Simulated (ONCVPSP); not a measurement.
# Rh: related potentials compared, part 3 of 3

Aim: generate and test one potential in full, then change a few of its settings and see what happens to hardness, ghosts and transferability.

ONCVPSP 4.0.1; first potential PBE, fully relativistic. Step numbers count through all parts.

## Step 7: Variant: functional PBEsol; local potential polynomial inside 1.90 bohr (lpopt 5, dvloc0 0 Ha)

Input file Rh.dat:

```
# ATOM AND REFERENCE CONFIGURATION
# atsym  z   nc   nv     iexc    psfile
  Rh 45.00    8    3  -116133      upf
#
#   n    l    f
    1    0    2.00
    2    0    2.00
    2    1    6.00
    3    0    2.00
    3    1    6.00
    3    2   10.00
    4    0    2.00
    4    1    6.00
    4    2    8.00
    5    0    0.75
    5    1    0.25
#
# PSEUDOPOTENTIAL AND OPTIMIZATION
# lmax
    2
#
#   l,   rc,      ep,       ncon, nbas, qcut
    0    2.85    0.00    3    6    2.90
    1    2.75    0.00    4    7    3.10
    2    2.15    0.00    3    8    6.50
#
# LOCAL POTENTIAL
# lloc, lpopt,  rc(5),   dvloc0
    4    5    1.90    0.00
#
# VANDERBILT-KLEINMAN-BYLANDER PROJECTORs
# l, nproj, debl
    0    1    3.70
    1    2    2.10
    2    2    0.40
#
# MODEL CORE CHARGE
# icmod, fcfact, rcfact
    2    0.40    0.75
#
# LOG DERIVATIVE ANALYSIS
# epsh1, epsh2, depsh
   -2.00    5.00    0.02
#
# OUTPUT GRID
# rlmax, drl
    6.00    0.01
#
# TEST CONFIGURATIONS
# ncnf
    4
# nvcnf
#   n    l    f
    3
    4    2    8.00
    5    0    1.00
    5    1    0.00
#
    3
    4    2    8.00
    5    0    0.00
    5    1    0.00
#
    3
    4    2    7.00
    5    0    0.00
    5    1    0.00
#
    3
    4    2    7.00
    5    0    1.00
    5    1    1.00
#
```

The run is started by

```bash
oncvpspr.x < Rh.dat > Rh.out
```

What the program wrote to Rh.out (without the consistency checks and plot data):

```text
ONCVPSP  (Optimized Norm-Conservinng Vanderbilt PSeudopotential)
relativistic version 4.0.1

#   n    l    f        energy (Ha)
    1    0    2.00    -8.4572791D+02
    2    0    2.00    -1.2260346D+02
    2    1    6.00    -1.0822467D+02    -1.1353452D+02
    3    0    2.00    -2.1914513D+01
    3    1    6.00    -1.7451864D+01    -1.8365481D+01
    3    2   10.00    -1.0982843D+01    -1.1163093D+01
    4    0    2.00    -3.0451752D+00
    4    1    6.00    -1.8233080D+00    -1.9671728D+00
    4    2    8.00    -2.3031510D-01    -2.4479425D-01
    5    0    0.75    -1.7119956D-01
    5    1    0.25    -3.7752177D-02    -4.2007635D-02

Reference configufation results
  iterations    33
  all-electron total energy (Ha)   -4.78260384D+03

Begin loop to  construct optimized pseudo wave functions
and semi-local pseudopoentials for all angular momenta

Calculating optimized projector #   1

 for l=   0

    Fraction of norm inside rc  0.434688
    Optimizing pswf for qcut=   2.89 a_B^-1,  ecut=   4.19 Ha
    Residual kinetic energy error=  7.05D-05 Ha

    Energy error per electron        Cutoff
         Ha          eV             Ha
         0.01000     0.27211        1.92
         0.00100     0.02721        3.10
         0.00010     0.00272        4.14
         0.00001     0.00027       11.06

   Wellstate for l =  1  n =  7 kap= -2
     eigenvalue =   2.0622
     asymptotic potential =   2.5622
     half-point radius =  4.7112

Calculating optimized projector #   1

 for l=   1

    Fraction of norm inside rc  0.109439
    Optimizing pswf for qcut=   3.11 a_B^-1,  ecut=   4.82 Ha
    Residual kinetic energy error=  7.14D-06 Ha

    Energy error per electron        Cutoff
         Ha          eV             Ha
         0.01000     0.27211        0.47
         0.00100     0.02721        2.12
         0.00010     0.00272        3.56
         0.00001     0.00027        4.92

Calculating optimized projector #   2

 for l=   1

    Fraction of norm inside rc  0.178356
    Optimizing pswf for qcut=   3.11 a_B^-1,  ecut=   4.82 Ha
    Residual kinetic energy error=  1.06D-02 Ha

    Energy error per electron        Cutoff
         Ha          eV             Ha
         0.01000     0.27211        5.08
         0.00100     0.02721       10.08
         0.00010     0.00272       25.53
         0.00001     0.00027       32.18

   Wellstate for l =  1  n =  7 kap=  1
     eigenvalue =   2.0580

Calculating optimized projector #   1

 for l=   1

    Fraction of norm inside rc  0.129618
    Optimizing pswf for qcut=   3.11 a_B^-1,  ecut=   4.82 Ha
    Residual kinetic energy error=  1.91D-05 Ha

    Energy error per electron        Cutoff
         Ha          eV             Ha
         0.01000     0.27211        0.55
         0.00100     0.02721        2.37
         0.00010     0.00272        3.92
         0.00001     0.00027        5.81

Calculating optimized projector #   2

 for l=   1

    Fraction of norm inside rc  0.181719
    Optimizing pswf for qcut=   3.11 a_B^-1,  ecut=   4.82 Ha
    Residual kinetic energy error=  1.23D-02 Ha

    Energy error per electron        Cutoff
         Ha          eV             Ha
         0.01000     0.27211        5.01
         0.00100     0.02721        8.11
         0.00010     0.00272       19.25
         0.00001     0.00027       27.72

   Wellstate for l =  2  n =  5 kap= -3
     eigenvalue =   0.1697
     asymptotic potential =   0.6697
     half-point radius =  9.5846

Calculating optimized projector #   1

 for l=   2

    Fraction of norm inside rc  0.807007
    Optimizing pswf for qcut=   6.50 a_B^-1,  ecut=  21.15 Ha
    Residual kinetic energy error=  7.40D-06 Ha

    Energy error per electron        Cutoff
         Ha          eV             Ha
         0.01000     0.27211       13.44
         0.00100     0.02721       16.42
         0.00010     0.00272       18.81
         0.00001     0.00027       20.87

Calculating optimized projector #   2

 for l=   2

    Fraction of norm inside rc  0.046589
    Optimizing pswf for qcut=   6.50 a_B^-1,  ecut=  21.15 Ha
    Residual kinetic energy error=  1.25D-06 Ha

    Energy error per electron        Cutoff
         Ha          eV             Ha
         0.01000     0.27211        9.98
         0.00100     0.02721       13.92
         0.00010     0.00272       16.98
         0.00001     0.00027       19.29

   Wellstate for l =  2  n =  5 kap=  2
     eigenvalue =   0.1552

Calculating optimized projector #   1

 for l=   2

    Fraction of norm inside rc  0.817303
    Optimizing pswf for qcut=   6.50 a_B^-1,  ecut=  21.15 Ha
    Residual kinetic energy error=  7.98D-06 Ha

    Energy error per electron        Cutoff
         Ha          eV             Ha
         0.01000     0.27211       13.53
         0.00100     0.02721       16.49
         0.00010     0.00272       18.87
         0.00001     0.00027       20.94

Calculating optimized projector #   2

 for l=   2

    Fraction of norm inside rc  0.044125
    Optimizing pswf for qcut=   6.50 a_B^-1,  ecut=  21.15 Ha
    Residual kinetic energy error=  1.31D-06 Ha

    Energy error per electron        Cutoff
         Ha          eV             Ha
         0.01000     0.27211       10.00
         0.00100     0.02721       13.95
         0.00010     0.00272       17.01
         0.00001     0.00027       19.33

Construct Vanderbilt / Kleinmman-Bylander projectors

B matrix Hermiticity error, ll=  1  kap= -2
   1   2   -5.1993D-05

  Orthonormal projector coefficients  3.2132E+00  3.8542E-01

B matrix Hermiticity error, ll=  1  kap=  1
   1   2   -5.4877D-05

  Orthonormal projector coefficients  3.2356E+00  3.6865E-01

B matrix Hermiticity error, ll=  2  kap= -3
   1   2    2.0177D-05

  Orthonormal projector coefficients -2.2246E+00 -6.3583E-01

B matrix Hermiticity error, ll=  2  kap=  2
   1   2    2.0768D-05

  Orthonormal projector coefficients -2.2757E+00 -6.5613E-01

 Orthonormal scalar projector coefficients, l =  1
  3.2140E+00  3.7621E-01  1.0053E-02  1.8415E-04

 Orthonormal spin-orbit projector coefficients, l =  1
 -2.2702E-01  1.9488E-01  3.4316E-02 -5.8974E-03

 Orthonormal scalar projector coefficients, l =  2
 -2.2450E+00 -6.4395E-01 -2.1208E-06 -3.1210E-07

 Orthonormal spin-orbit projector coefficients, l =  2
  2.0974E-02  7.7508E-03 -1.0560E-04 -2.4774E-05

Model core correction analysis
  based on d2Exc/dn_idn_j

d2excae - all-electron derivatives

   -1.491445D-02   -7.043488D-03   -2.873369D-03
   -7.042100D-03   -2.402952D-02   -1.917822D-02
   -2.871335D-03   -1.917874D-02   -2.985669D-02

d2excps - pseudofunction derivatives with no core correction

   -2.940458D-02   -1.032656D-02   -3.892841D-03
   -1.032286D-02   -3.113718D-02   -2.424392D-02
   -3.889539D-03   -2.424949D-02   -3.624276D-02

rms 2nd derivative error    6.465778E-03

amplitude prefactor, scale prefactor
    3.8037    1.4192

d2excps - pseudofunction derivatives with core correction

   -2.072468D-02   -9.654625D-03   -3.801395D-03
   -9.651200D-03   -3.095740D-02   -2.420758D-02
   -3.798108D-03   -2.421279D-02   -3.622887D-02

rms 2nd derivative error    4.574576E-03

Pseudoatom total energy  -21.994889

Diagnostic tests using Vanderbilt-Kleinman-Bylander pseudopotentials
  relativistic with J = L +/- 1/2 projectors

   l  kap   rcore       rmatch      e in        delta e    norm test   slope test

   0  -1   2.8664959   2.9535290  -0.1711996   0.0000084   1.0000112   1.0002030

   1  -2   2.7654349   2.8493995  -0.0377522   0.0000000   1.0000057   1.0000030
   1   1   2.7654349   2.8493995  -0.0420076   0.0000007   1.0000112   1.0000104
   1  -2   2.7654349   2.8493995   2.0622478   0.0000118   1.0002292   1.0002292
   1   1   2.7654349   2.8493995   2.0433123   0.0000136   1.0002091   1.0002091

   2  -3   2.1510389   2.2163491  -0.2303151  -0.0000281   1.0000560   1.0000124
   2   2   2.1510389   2.2163491  -0.2447943  -0.0000268   1.0000603   1.0000030
   2  -3   2.1510389   2.2163491   0.1696849   0.0000004   1.0001330   1.0001330
   2   2   2.1510389   2.2163491   0.1684356   0.0000017   1.0001365   1.0001365

Diagnostic tests using Vanderbilt-Kleinman-Bylander pseudopotentials
  relativistic with scalar and spin-orbit non-local projectors

   l  kap   rcore       rmatch      e in        delta e    norm test   slope test

   0  -1   2.8664959   2.9535290  -0.1711996   0.0000084   1.0000112   1.0002030

   1  -2   2.7654349   2.8493995  -0.0377522  -0.0000006   0.9999969   1.0000167
   1   1   2.7654349   2.8493995  -0.0420076   0.0000000   1.0000028   1.0000290
   1  -2   2.7654349   2.8493995   2.0622478   0.0000111   1.0002298   1.0002298
   1   1   2.7654349   2.8493995   2.0433123   0.0000126   1.0002102   1.0002102

   2  -3   2.1510389   2.2163491  -0.2303151  -0.0000280   1.0000560   1.0000127
   2   2   2.1510389   2.2163491  -0.2447943  -0.0000267   1.0000604   1.0000033
   2  -3   2.1510389   2.2163491   0.1696849   0.0000005   1.0001331   1.0001331
   2   2   2.1510389   2.2163491   0.1684356   0.0000017   1.0001366   1.0001366

Ghost test for J = L + 1/2

 Testing for bound ghosts
   n   l    E NL Schr. Eq   E Basis Diag.   E Cutoff

       0                       -0.700304      9.24  WARNING - GHOST(-)
   1   0       -0.171191       -0.169831      9.24

   2   1       -0.037752       -0.019004     28.75

   3   2       -0.230343       -0.229843     74.58

 Testing for highly-localized positive-energy ghosts
       l    <radius>/rc     E Basis Diag.   E Cutoff

       1        0.492540        2.792174     28.75  WARNING - GHOST(+)

Ghost test for J = L - 1/2

 Testing for bound ghosts
   n   l    E NL Schr. Eq   E Basis Diag.   E Cutoff

       0                       -0.700304      9.24  WARNING - GHOST(-)
   1   0       -0.171191       -0.169831      9.24

   2   1       -0.042007       -0.025620     28.75

   3   2       -0.244821       -0.244395     74.58

 Testing for highly-localized positive-energy ghosts
       l    <radius>/rc     E Basis Diag.   E Cutoff

       1        0.640634        2.923471     28.75  WARNING - GHOST(+)

Test configuration 0

   n   l kap    f        eae           eps        diff
   1   0  -1  2.0000 -845.72791411
   2   0  -1  2.0000 -122.60346280
   2   1  -2  4.0000 -108.22467468
   2   1   1  2.0000 -113.53452064
   3   0  -1  2.0000  -21.91451291
   3   1  -2  4.0000  -17.45186438
   3   1   1  2.0000  -18.36548059
   3   2  -3  6.0000  -10.98284272
   3   2   2  4.0000  -11.16309260
   4   0  -1  2.0000   -3.04517517
   4   1  -2  4.0000   -1.82330802
   4   1   1  2.0000   -1.96717282
   4   2  -3  4.8000   -0.23031510   -0.23034320   -2.81E-05
   4   2   2  3.2000   -0.24479425   -0.24482109   -2.68E-05
   5   0  -1  0.7500   -0.17119956   -0.17119116    8.40E-06
   5   1  -2  0.1667   -0.03775218   -0.03775218    0.00E+00
   5   1   1  0.0833   -0.04200763   -0.04200697    6.65E-07

    Total energies and differences
      AE_ref= -4.78260384E+03  AE_tst= -4.78260384E+03  dif=  0.00E+00
      PS_ref= -2.19948890E+01  PS_tst= -2.19948890E+01  dif=  3.55E-15
      PSP excitation error= -3.55E-15

Test configuration 1

   n   l kap    f        eae           eps        diff
   1   0  -1  2.0000 -845.71056615
   2   0  -1  2.0000 -122.58670440
   2   1  -2  4.0000 -108.20789601
   2   1   1  2.0000 -113.51773061
   3   0  -1  2.0000  -21.89751623
   3   1  -2  4.0000  -17.43486965
   3   1   1  2.0000  -18.34849102
   3   2  -3  6.0000  -10.96590122
   3   2   2  4.0000  -11.14615378
   4   0  -1  2.0000   -3.02760908
   4   1  -2  4.0000   -1.80555956
   4   1   1  2.0000   -1.94947331
   4   2  -3  4.8000   -0.21313065   -0.21310369    2.70E-05
   4   2   2  3.2000   -0.22755462   -0.22752244    3.22E-05
   5   0  -1  1.0000   -0.15899329   -0.15896643    2.69E-05
   5   1  -2  0.0000   -0.02803282   -0.02803282    0.00E+00
   5   1   1  0.0000   -0.03212418   -0.03212418    0.00E+00

    Total energies and differences
      AE_ref= -4.78260384E+03  AE_tst= -4.78263649E+03  dif= -3.27E-02
      PS_ref= -2.19948890E+01  PS_tst= -2.20275383E+01  dif= -3.26E-02
      PSP excitation error= -4.86E-06

Test configuration 2

   n   l kap    f        eae           eps        diff
   1   0  -1  2.0000 -845.99190540
   2   0  -1  2.0000 -122.86363397
   2   1  -2  4.0000 -108.48505908
   2   1   1  2.0000 -113.79499128
   3   0  -1  2.0000  -22.17580889
   3   1  -2  4.0000  -17.71316022
   3   1   1  2.0000  -18.62674989
   3   2  -3  6.0000  -11.24382024
   3   2   2  4.0000  -11.42405611
   4   0  -1  2.0000   -3.30971996
   4   1  -2  4.0000   -2.08912075
   4   1   1  2.0000   -2.23264708
   4   2  -3  4.8000   -0.49344813   -0.49293551    5.13E-04
   4   2   2  3.2000   -0.50825641   -0.50774371    5.13E-04
   5   0  -1  0.0000   -0.39465991   -0.39465991    0.00E+00
   5   1  -2  0.0000   -0.22075239   -0.22075239    0.00E+00
   5   1   1  0.0000   -0.22937525   -0.22937525    0.00E+00

    Total energies and differences
      AE_ref= -4.78260384E+03  AE_tst= -4.78236220E+03  dif=  2.42E-01
      PS_ref= -2.19948890E+01  PS_tst= -2.17532178E+01  dif=  2.42E-01
      PSP excitation error= -3.22E-05

Test configuration 3

psatom_r: WARNING lschvkbb convergence error n,l,kap,iter=   2   1  -2

ea(ii),et,emin,emax -3.775218E-02 -4.152740E-02 -4.152740E-02 -4.152740E-02
run_config_r: WARNING for fully non-local PS atom,
 WARNING no output for configuration 4

Test configuration 4

psatom_r: WARNING lschvkbb convergence error n,l,kap,iter=   1   0  -1

,
ea(ii),et,emin,emax -2.246880E-01 -2.275774E-01 -2.275774E-01 -2.275774E-01

psatom_r: WARNING lschvkbb convergence error n,l,kap,iter=   3   2  -3

-
ea(ii),et,emin,emax -3.515675E-01 -3.164107E-01 -3.164107E-01 -3.164107E-01

psatom_r: WARNING lschvkbb convergence error n,l,kap,iter=   1   0  -1

-
ea(ii),et,emin,emax -2.246880E-01 -2.471568E-01 -2.471568E-01 -2.471568E-01

psatom_r: WARNING lschvkbb convergence error n,l,kap,iter=   2   1  -2

-
ea(ii),et,emin,emax -6.899413E-02 -6.209472E-02 -6.209472E-02 -6.209472E-02
run_config_r: WARNING for fully non-local PS atom,
 WARNING no output for configuration 5
```

It took 14 s on 1 thread, shared host.

2 tests gave no usable energy difference (4d7 5s0 5p0; 4d7 5s1 5p1).

Excitation and ionisation energies from 4d8 5s0.75 5p0.25, with the error of the potential.

```tsv
valence configuration	charge	ΔE all-electron (eV)	error AE − PS (meV)
4d8 5s1 5p0	0	-0.889	-0.1
4d8 5s0 5p0	+1	6.575	-0.9
```

With this change the loose cutoff stays at 16 Ha, the largest error in the tests that it solved is -0.9 meV (4d8 5s0 5p0), a bound ghost appears (s) and the phase difference near zero goes from 0.03 to 0.01 rad.

## Step 8: Comparison

The summary covers parts 1 to 3.

Cutoffs, loose and tight: the cutoffs (Ha) at which the residual kinetic energy of the hardest occupied pseudo-wave falls to 1 and 0.1 mHa per electron; empty and scattering waves don't count. The number of plane waves in a given cell goes as the cutoff to the power 3/2; it is given for the loose cutoff, relative to the first potential. Test errors are all-electron less pseudo; runs with another core, reference, functional or relativity have tests of their own. The phase difference is the largest within 0.5 Ha of zero, over the channels with partial waves.

```tsv
change	outcome	cutoff, loose	cutoff, tight	plane waves, relative	bound ghosts	largest test error (meV)	phase difference near zero (rad)
first potential	generated	16 Ha	19 Ha	1.00	none	-33 (1 test unsolved)	0.034
core [Ar] 3d10, valence charge 17; reference 4s2 4p6 4d8 5s1; waves now 4s+5s: rc 1.85 bohr, ncon 4, nbas 8, qcut 5.2 1/bohr, 2 projectors; 4p: rc 1.05 bohr, ncon 4, nbas 8, qcut 6.5 1/bohr, 3 projectors, debl 1.3 Ha; 4d: rc 1.25 bohr, ncon 3, nbas 6, qcut 6.5 1/bohr, 2 projectors, debl 3.8 Ha; local potential polynomial inside 1.00 bohr (lpopt 5, dvloc0 2 Ha)	generated	159 Ha	189 Ha	29.81	p3/2, p1/2	-3.3	0.002
functional PBEsol; local potential polynomial inside 1.90 bohr (lpopt 5, dvloc0 0 Ha)	generated	16 Ha	19 Ha	1.00	s	-0.9 (2 tests unsolved)	0.007
```

What this shows: 2 of the potentials share the lowest cutoff, 16 Ha; the highest cutoff read, 159 Ha, costs 29.8 times the plane waves. 2 of the 3 potentials written have a bound ghost.

The first potential by itself. The worst unpolarised test, 4d7 5s1 5p1, is off by 33 meV on 5.7 eV; by total energies transferability rates as fair where solved. Of the tests 1 gave no usable energy difference, which is a warning in itself. The potential is soft on the atom at that tolerance: the looser tolerance needs 16 Ha. At the looser tolerance the 4d wave is the slowest; 5s needs 3 Ha.
